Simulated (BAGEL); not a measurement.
**A workflow on C5H12Si (vinyltrimethylsilane)**

We compute the energy (HF/cc-pVDZ), then the energy (NEVPT2(2,2)/cc-pVDZ) of C5H12Si (vinyltrimethylsilane). 

Program for the calculation: BAGEL 1.2.2.

## 1. The molecule

C5H12Si has 18 atoms, charge 0, and is taken as a singlet. As SMILES, `C=C[Si](C)(C)C`. One bond was lengthened or shortened from a relaxed shape.

Some bond lengths: C1–C2 1.330 Å, C2–Si3 1.869 Å, Si3–C4 1.873 Å, Si3–C5 1.875 Å, Si3–C6 1.875 Å, C1–H7 1.087 Å, C1–H8 1.087 Å, C2–H9 1.091 Å, C4–H10 1.093 Å, C4–H11 1.093 Å, C4–H12 1.093 Å, C5–H13 1.093 Å, C5–H14 1.258 Å, C5–H15 1.093 Å, C6–H16 1.093 Å, C6–H17 1.093 Å. Some angles: C1–C2–Si3 124.8°, C2–Si3–C4 109.7°, C2–Si3–C5 108.9°, C2–Si3–C6 108.9°, C4–Si3–C5 110.1°, C4–Si3–C6 110.1°, C5–Si3–C6 109.2°, C1–C2–H9 117.2°, Si3–C2–H9 118.0°, C2–C1–H7 122.5°.

## 2. The energy at HF/cc-pVDZ (density fitting with svp-jkfit) (run 1)

Contents of hf.json:

```json
{ "bagel": [

{
  "title": "molecule",
  "basis": "cc-pvdz.json",
  "df_basis": "svp-jkfit",
  "geometry": [
    { "atom": "C", "xyz": [    -4.96260978,    -1.08095736,     0.79959604 ] },
    { "atom": "C", "xyz": [    -3.33088796,     0.05724358,    -0.73741271 ] },
    { "atom": "Si", "xyz": [     0.16512427,     0.16406980,    -0.24419419 ] },
    { "atom": "C", "xyz": [     1.00370913,    -1.56552093,     2.72743794 ] },
    { "atom": "C", "xyz": [     1.18805192,     3.54924959,    -0.01068073 ] },
    { "atom": "C", "xyz": [     1.76216961,    -1.34854258,    -3.02303646 ] },
    { "atom": "H", "xyz": [    -6.98531593,    -1.09887196,     0.44222993 ] },
    { "atom": "H", "xyz": [    -4.34799525,    -2.05550802,     2.49968814 ] },
    { "atom": "H", "xyz": [    -4.10376705,     0.99301706,    -2.40462358 ] },
    { "atom": "H", "xyz": [     0.10565459,    -0.71136472,     4.37975777 ] },
    { "atom": "H", "xyz": [     3.04703220,    -1.51948720,     3.03111692 ] },
    { "atom": "H", "xyz": [     0.42860878,    -3.54729562,     2.63767595 ] },
    { "atom": "H", "xyz": [     0.30099558,     4.48271761,     1.60388237 ] },
    { "atom": "H", "xyz": [     3.54469157,     3.71108196,     0.24989738 ] },
    { "atom": "H", "xyz": [     0.66964335,     4.60182704,    -1.71137755 ] },
    { "atom": "H", "xyz": [     1.21874107,    -3.33298178,    -3.20136991 ] },
    { "atom": "H", "xyz": [     1.25328526,    -0.39417419,    -4.78348642 ] },
    { "atom": "H", "xyz": [     3.81824833,    -1.26324034,    -2.83279773 ] }
  ]
},

{ "title": "hf" },

{ "title": "print", "file": "orbitals.molden", "orbitals": true }

]}
```

The basis set cc-pVDZ is read from a file made from the Basis Set Exchange's data (not shown).

Started as:

```
$ BAGEL_NUM_THREADS=1 BAGEL hf.json > hf.out
```

The program printed:

```text
* using 1 threads per process

  ===============================================================
  ===============================================================

  *** Geometry ***

  { "atom" : "C", "xyz" : [     -4.962610,     -1.080957,      0.799596 ] },
  { "atom" : "C", "xyz" : [     -3.330888,      0.057244,     -0.737413 ] },
  { "atom" : "Si", "xyz" : [      0.165124,      0.164070,     -0.244194 ] },
  { "atom" : "C", "xyz" : [      1.003709,     -1.565521,      2.727438 ] },
  { "atom" : "C", "xyz" : [      1.188052,      3.549250,     -0.010681 ] },
  { "atom" : "C", "xyz" : [      1.762170,     -1.348543,     -3.023036 ] },
  { "atom" : "H", "xyz" : [     -6.985316,     -1.098872,      0.442230 ] },
  { "atom" : "H", "xyz" : [     -4.347995,     -2.055508,      2.499688 ] },
  { "atom" : "H", "xyz" : [     -4.103767,      0.993017,     -2.404624 ] },
  { "atom" : "H", "xyz" : [      0.105655,     -0.711365,      4.379758 ] },
  { "atom" : "H", "xyz" : [      3.047032,     -1.519487,      3.031117 ] },
  { "atom" : "H", "xyz" : [      0.428609,     -3.547296,      2.637676 ] },
  { "atom" : "H", "xyz" : [      0.300996,      4.482718,      1.603882 ] },
  { "atom" : "H", "xyz" : [      3.544692,      3.711082,      0.249897 ] },
  { "atom" : "H", "xyz" : [      0.669643,      4.601827,     -1.711378 ] },
  { "atom" : "H", "xyz" : [      1.218741,     -3.332982,     -3.201370 ] },
  { "atom" : "H", "xyz" : [      1.253285,     -0.394174,     -4.783486 ] },
  { "atom" : "H", "xyz" : [      3.818248,     -1.263240,     -2.832798 ] },

  Number of auxiliary basis functions:      719

  Since a DF basis is specified, we compute 2- and 3-index integrals:
    o Being stored without compression. Storage requirement is 0.126 GB

  Number of basis functions:      148
  Number of electrons      :       56

    * METHOD: MOLECULE                             0.86

  *** RHF ***

  === Nuclear Repulsion ===
   299.2128170058

      * DIIS with orbital gradients will be used.

  === RHF iteration (cc-pvdz.json) ===
      0       -484.96031725          0.01233392           0.29
      1       -485.22204080          0.00516571           0.29
      2       -485.26400934          0.00122658           0.29
      3       -485.26686640          0.00030574           0.29
      4       -485.26700582          0.00005550           0.29
      5       -485.26701309          0.00001258           0.29
      6       -485.26701342          0.00000467           0.28
      7       -485.26701347          0.00000114           0.28
      8       -485.26701347          0.00000046           0.28
      9       -485.26701347          0.00000018           0.28
     10       -485.26701347          0.00000007           0.28
     11       -485.26701347          0.00000004           0.28
     12       -485.26701347          0.00000001           0.28
    * SCF iteration converged.

    * Permanent dipole moment:
           (    0.050580,     0.030627,    -0.020827) a.u.

    * METHOD: HF                                   4.31

    * METHOD: PRINT                                0.05

  ===============================================================
```

Run time: 5.4 s. Hardware: 1 thread of Arm Neoverse V1, shared host; peak memory 0.35 GiB.

## 3. The energy at NEVPT2(2,2)/cc-pVDZ (density fitting with svp-jkfit) (run 2)

Contents of job.json:

```json
{ "bagel" : [

{
  "title" : "molecule",
  "basis" : "cc-pvdz.json",
  "df_basis" : "svp-jkfit",
  "angstrom" : false,
  "geometry" : [
    { "atom" : "C", "xyz" : [    -4.96260978,    -1.08095736,     0.79959604 ] },
    { "atom" : "C", "xyz" : [    -3.33088796,     0.05724358,    -0.73741271 ] },
    { "atom" : "Si", "xyz" : [     0.16512427,     0.16406980,    -0.24419419 ] },
    { "atom" : "C", "xyz" : [     1.00370913,    -1.56552093,     2.72743794 ] },
    { "atom" : "C", "xyz" : [     1.18805192,     3.54924959,    -0.01068073 ] },
    { "atom" : "C", "xyz" : [     1.76216961,    -1.34854258,    -3.02303646 ] },
    { "atom" : "H", "xyz" : [    -6.98531593,    -1.09887196,     0.44222993 ] },
    { "atom" : "H", "xyz" : [    -4.34799525,    -2.05550802,     2.49968814 ] },
    { "atom" : "H", "xyz" : [    -4.10376705,     0.99301706,    -2.40462358 ] },
    { "atom" : "H", "xyz" : [     0.10565459,    -0.71136472,     4.37975777 ] },
    { "atom" : "H", "xyz" : [     3.04703220,    -1.51948720,     3.03111692 ] },
    { "atom" : "H", "xyz" : [     0.42860878,    -3.54729562,     2.63767595 ] },
    { "atom" : "H", "xyz" : [     0.30099558,     4.48271761,     1.60388237 ] },
    { "atom" : "H", "xyz" : [     3.54469157,     3.71108196,     0.24989738 ] },
    { "atom" : "H", "xyz" : [     0.66964335,     4.60182704,    -1.71137755 ] },
    { "atom" : "H", "xyz" : [     1.21874107,    -3.33298178,    -3.20136991 ] },
    { "atom" : "H", "xyz" : [     1.25328526,    -0.39417419,    -4.78348642 ] },
    { "atom" : "H", "xyz" : [     3.81824833,    -1.26324034,    -2.83279773 ] }
  ]
},

{
  "title" : "hf"
},

{
  "title" : "nevpt2",
  "nstate" : 1,
  "nact" : 2,
  "nclosed" : 27,
  "active" : [24, 33],
  "maxiter" : 200,
  "natocc" : true,
  "ncore" : 10
},

{
  "title" : "print",
  "file" : "orbitals.molden",
  "orbitals" : true
}

]}
```

The basis set cc-pVDZ is read from a file made from the Basis Set Exchange's data (not shown).

Started as:

```
$ BAGEL_NUM_THREADS=1 BAGEL job.json > job.out
```

The program printed:

```text
* using 1 threads per process

  ===============================================================
  ===============================================================

  *** Geometry ***

  { "atom" : "C", "xyz" : [     -4.962610,     -1.080957,      0.799596 ] },
  { "atom" : "C", "xyz" : [     -3.330888,      0.057244,     -0.737413 ] },
  { "atom" : "Si", "xyz" : [      0.165124,      0.164070,     -0.244194 ] },
[... 14 lines of this table left out ...]
  { "atom" : "H", "xyz" : [      3.818248,     -1.263240,     -2.832798 ] },

  Number of auxiliary basis functions:      719

  Since a DF basis is specified, we compute 2- and 3-index integrals:
    o Being stored without compression. Storage requirement is 0.126 GB

  Number of basis functions:      148
  Number of electrons      :       56

    * METHOD: MOLECULE                             0.85

  *** RHF ***

[... 11 lines left out ...]
    * SCF iteration converged.
[... 1 line left out ...]
    * Permanent dipole moment:
[... 22 lines left out ...]
      0  0      -485.26724729     4.27e-05      0.06

      1  0      -485.27679745     6.65e-04      1.11
[... 15 lines of this table left out ...]
      9  0      -485.28655763     3.83e-09      1.29

    * Second-order optimization converged. *

     guess   0:   closed 1.                   open ..

  === FCI iteration ===

      0  0      -485.26666850     8.17e-02      0.00
      1  0      -485.28655641     4.99e-04      0.00
      2  0 *    -485.28655763     2.41e-16      0.00

     * ci vector, state   0, <S^2> = 0.0000
       2.     0.9926750564
       .2    -0.1208148679

  === DF-NEVPT2 calculation ===

    * 3-index integral transformation done
    * assembly done

      NEVPT2 correlation energy:   -0.7886171137      1.10

          (+0)     -0.7331193093
          (+0)'    -0.0158678849
          (+1)     -0.0045334145
          (+1)'    -0.0000000000
          (+2)     -0.0002719899
          (-1)     -0.0263407717
          (-1)'     0.0000000000
          (-2)     -0.0084837434

      NEVPT2 total energy:       -486.0751747389

    * METHOD: NEVPT2                              15.31

    * METHOD: PRINT                                0.05

  ===============================================================
```

Run time: 21 s. Hardware: 1 thread of Arm Neoverse V1, shared host; peak memory 0.35 GiB.

## 4. Results

| quantity | value |
| --- | --- |
| run 1, HF/cc-pVDZ: total energy | -485.26701 Eh |
| run 1, HF/cc-pVDZ: dipole moment | 0.16 D |
| run 1, HF/cc-pVDZ: HOMO energy | -9.97 eV |
| run 1, HF/cc-pVDZ: LUMO energy | 3.99 eV |
| run 1, HF/cc-pVDZ: HOMO–LUMO gap | 13.97 eV |
| run 2, NEVPT2(2,2)/cc-pVDZ: total energy | -486.07517 Eh |
